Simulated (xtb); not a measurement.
# NbNHCl3 (SMILES [NH]=[Nb]([Cl])([Cl])[Cl]) at GFN2-xTB

Aim: the solvation energy at fixed shape (GBSA, thf) of NbNHCl3 at GFN2-xTB, from 2 runs. 

The results are computed with xtb 6.7.1.

5 further runs of the same task are left out: 5 set aside as unsound or not needed.

### Step 1. The system as given

NbNHCl3 has 6 atoms, charge 0, and is taken as a singlet. As SMILES, `[NH]=[Nb]([Cl])([Cl])[Cl]`. Geometry: optimised at GFN2-xTB.

Bond lengths: N1–Nb2 1.761 Å, Nb2–Cl3 2.212 Å, Nb2–Cl4 2.212 Å, Nb2–Cl5 2.212 Å, N1–H6 1.019 Å. Angles: N1–Nb2–Cl3 112.6°, N1–Nb2–Cl4 112.5°, N1–Nb2–Cl5 112.5°, Cl3–Nb2–Cl4 106.2°, Cl3–Nb2–Cl5 106.3°, Cl4–Nb2–Cl5 106.2°, Nb2–N1–H6 179.9°.

### Step 2. Energy and forces at GFN2-xTB

Contents of mol.xyz:

```xyz
6

N     -0.59426     0.63050     1.11802
Nb     0.14763    -0.15989    -0.27011
Cl     1.75376    -1.56593     0.31120
Cl    -1.30603    -1.33747    -1.44992
Cl     1.06298     1.28135    -1.67701
H     -1.02198     1.08744     1.92182
```

Launch:

```console
xtb mol.xyz --grad --uhf 0 --gfn2 --json > xtb.out
```

Standard output:

```text
* xtb version 6.7.1
[...]
          :  # basis functions                  45          :
[...]
          :  # electrons                        32          :
[...]
          :  Hamiltonian                  GFN2-xTB          :
[...]
          :  net charge                          0          :
          :  unpaired electrons                  0          :
[...]
   *** convergence criteria satisfied after 36 iterations ***
[...]
         ::                     SUMMARY                     ::
         :::::::::::::::::::::::::::::::::::::::::::::::::::::
         :: total energy             -19.110275975234 Eh    ::
         :: gradient norm              0.000390010145 Eh/a0 ::
         :: HOMO-LUMO gap              3.053931049889 eV    ::
         ::.................................................::
         :: SCC energy               -19.176786891996 Eh    ::
         :: -> isotropic ES            0.025618116518 Eh    ::
         :: -> anisotropic ES         -0.001133830613 Eh    ::
         :: -> anisotropic XC         -0.004317726656 Eh    ::
         :: -> dispersion             -0.006667158187 Eh    ::
         :: repulsion energy           0.066510916762 Eh    ::
         :: add. restraining           0.000000000000 Eh    ::
         :: total charge              -0.000000000000 e     ::
         :::::::::::::::::::::::::::::::::::::::::::::::::::::
[...]
        16        2.0000           -0.4303572             -11.7106 (HOMO)
        17                         -0.3181273              -8.6567 (LUMO)
[...]
     #   Z          covCN         q      C6AA      α(0)
     1   7 N        1.644    -0.267    27.520     7.736
     2  41 Nb       3.089     0.294   360.325    40.047
     3  17 Cl       0.768    -0.088   101.723    15.428
     4  17 Cl       0.768    -0.087   101.702    15.426
     5  17 Cl       0.768    -0.088   101.719    15.428
     6   1 H        0.861     0.237     0.935     1.514
[...]
     #   Z sym  total        # sym  WBO       # sym  WBO       # sym  WBO
 ---------------------------------------------------------------------------
     1   7 N    3.556 --     2 Nb   2.415     6 H    0.875
     2  41 Nb   6.474 --     1 N    2.415     4 Cl   1.332     5 Cl   1.332
                             3 Cl   1.332
     3  17 Cl   1.581 --     2 Nb   1.332
     4  17 Cl   1.582 --     2 Nb   1.332
     5  17 Cl   1.581 --     2 Nb   1.332
     6   1 H    0.944 --     1 N    0.875
 ---------------------------------------------------------------------------
[...]
molecular dipole:
                 x           y           z       tot (Debye)
 q only:       -0.329       0.349       0.613
   full:        0.243      -0.258      -0.453       1.461
molecular quadrupole (traceless):
[...]
          | TOTAL ENERGY              -19.110275975234 Eh   |
          | GRADIENT NORM               0.000390010145 Eh/α |
          | HOMO-LUMO GAP               3.053931049889 eV   |
           -------------------------------------------------
[...]
```

Standard error:

```text
normal termination of xtb
```

Run time: 0.046 s. Hardware: 1 thread of Intel Xeon Platinum 8488C (Sapphire Rapids), shared host.

### Step 3. The charge distribution at GFN2-xTB (GBSA thf)

Contents of xtb.inp:

```
$chrg 0
$spin 0
$end
```

Contents of mol.xyz:

```xyz
6

N     -0.594264     0.630500     1.118019
Nb     0.147631    -0.159887    -0.270108
Cl     1.753761    -1.565932     0.311195
Cl    -1.306026    -1.337473    -1.449923
Cl     1.062983     1.281349    -1.677007
H     -1.021985     1.087441     1.921823
```

Launch:

```console
xtb mol.xyz --gbsa thf --wbo --ceh --gfn 2 --iterations 500 -I xtb.inp > mol.out 2> xtb.err
```

Standard output:

```text
* xtb version 6.7.1
[...]
      * Solvation model:               GBSA
        Solvent                        thf
[...]
        Solvent mass                       7.2106E+01 g/mol
[...]
          :  # basis functions                  45          :
[...]
          :  # electrons                        32          :
[...]
          :  Hamiltonian                  GFN2-xTB          :
[...]
          :  net charge                          0          :
          :  unpaired electrons                  0          :
[...]
   *** convergence criteria satisfied after 34 iterations ***
[...]
         ::                     SUMMARY                     ::
         :::::::::::::::::::::::::::::::::::::::::::::::::::::
         :: total energy             -19.124630470285 Eh    ::
         :: total w/o Gsasa/hb       -19.111038896020 Eh    ::
         :: gradient norm              0.007497632627 Eh/a0 ::
         :: HOMO-LUMO gap              3.052191265031 eV    ::
         ::.................................................::
         :: SCC energy               -19.191141014281 Eh    ::
         :: -> isotropic ES            0.030760561218 Eh    ::
         :: -> anisotropic ES         -0.006053201749 Eh    ::
         :: -> anisotropic XC         -0.005158579614 Eh    ::
         :: -> dispersion             -0.006646813706 Eh    ::
         :: -> Gsolv                  -0.017147067383 Eh    ::
         ::    -> Gelec               -0.003555493118 Eh    ::
         ::    -> Gsasa               -0.011641874807 Eh    ::
         ::    -> Ghb                 -0.005349064516 Eh    ::
         ::    -> Gshift               0.003399365057 Eh    ::
[...]
        16        2.0000           -0.4281608             -11.6508 (HOMO)
        17                         -0.3159949              -8.5987 (LUMO)
[...]
     #   Z          covCN         q      C6AA      α(0)
     1   7 N        1.644    -0.277    27.758     7.770
     2  41 Nb       3.089     0.298   360.063    40.032
     3  17 Cl       0.768    -0.115   102.572    15.492
     4  17 Cl       0.768    -0.114   102.544    15.490
     5  17 Cl       0.768    -0.115   102.568    15.492
     6   1 H        0.861     0.324     0.645     1.258
[...]
     #   Z sym  total        # sym  WBO       # sym  WBO       # sym  WBO
 ---------------------------------------------------------------------------
     1   7 N    3.576 --     2 Nb   2.484     6 H    0.831
     2  41 Nb   6.439 --     1 N    2.484     4 Cl   1.299     5 Cl   1.298
                             3 Cl   1.298
     3  17 Cl   1.539 --     2 Nb   1.298
     4  17 Cl   1.540 --     2 Nb   1.299
     5  17 Cl   1.539 --     2 Nb   1.298
     6   1 H    0.895 --     1 N    0.831
 ---------------------------------------------------------------------------
[...]
molecular dipole:
                 x           y           z       tot (Debye)
 q only:       -0.563       0.598       1.051
   full:        0.126      -0.134      -0.234       0.756
molecular quadrupole (traceless):
[...]
          | TOTAL ENERGY              -19.124630470285 Eh   |
          | GRADIENT NORM               0.007497632627 Eh/α |
          | HOMO-LUMO GAP               3.052191265031 eV   |
           -------------------------------------------------
[...]
```

Standard error:

```text
normal termination of xtb
```

Run time: 0.05 s. Hardware: 1 thread of Intel Xeon Platinum 8488C (Sapphire Rapids), shared host.

Atomic charges (e):

| atom | Mulliken | Ceh |
| --- | --- | --- |
| N1 | -0.277 | -0.649 |
| Nb2 | +0.298 | +0.760 |
| Cl3 | -0.115 | -0.051 |
| Cl4 | -0.114 | -0.050 |
| Cl5 | -0.115 | -0.051 |
| H6 | +0.324 | +0.040 |

### Step 4. Outcome

At GFN2-xTB:

| quantity | value |
| --- | --- |
| gas phase: total energy | -19.11028 Eh |
| gas phase: dipole moment | 1.46 D |
| gas phase: HOMO energy | -11.71 eV |
| gas phase: LUMO energy | -8.66 eV |
| gas phase: HOMO–LUMO gap | 3.05 eV |
| gas phase: dispersion energy | -17.50 kJ/mol |
| gas phase: largest force on an atom | 0.014 eV/Å |
| gas phase: mean polarisability (D4 model) | 95.6 bohr³ |
| GBSA, thf: total energy | -19.12463 Eh |
| GBSA, thf: dipole moment | 0.76 D |
| GBSA, thf: HOMO energy | -11.65 eV |
| GBSA, thf: LUMO energy | -8.60 eV |
| GBSA, thf: HOMO–LUMO gap | 3.05 eV |
| GBSA, thf: dispersion energy | -17.45 kJ/mol |
| GBSA, thf: solvent term in the energy | -45.0 kJ/mol |
| GBSA, thf: mean polarisability (D4 model) | 95.5 bohr³ |
| energy change from gas to solvent at fixed shape | -0.391 eV |

What this shows: The solvent model (GBSA, thf) lowers the energy by 0.39 eV (−9.0 kcal/mol) at the same shape. Mulliken charges (gas phase) run from -0.27 on N1 to +0.29 on Nb2.
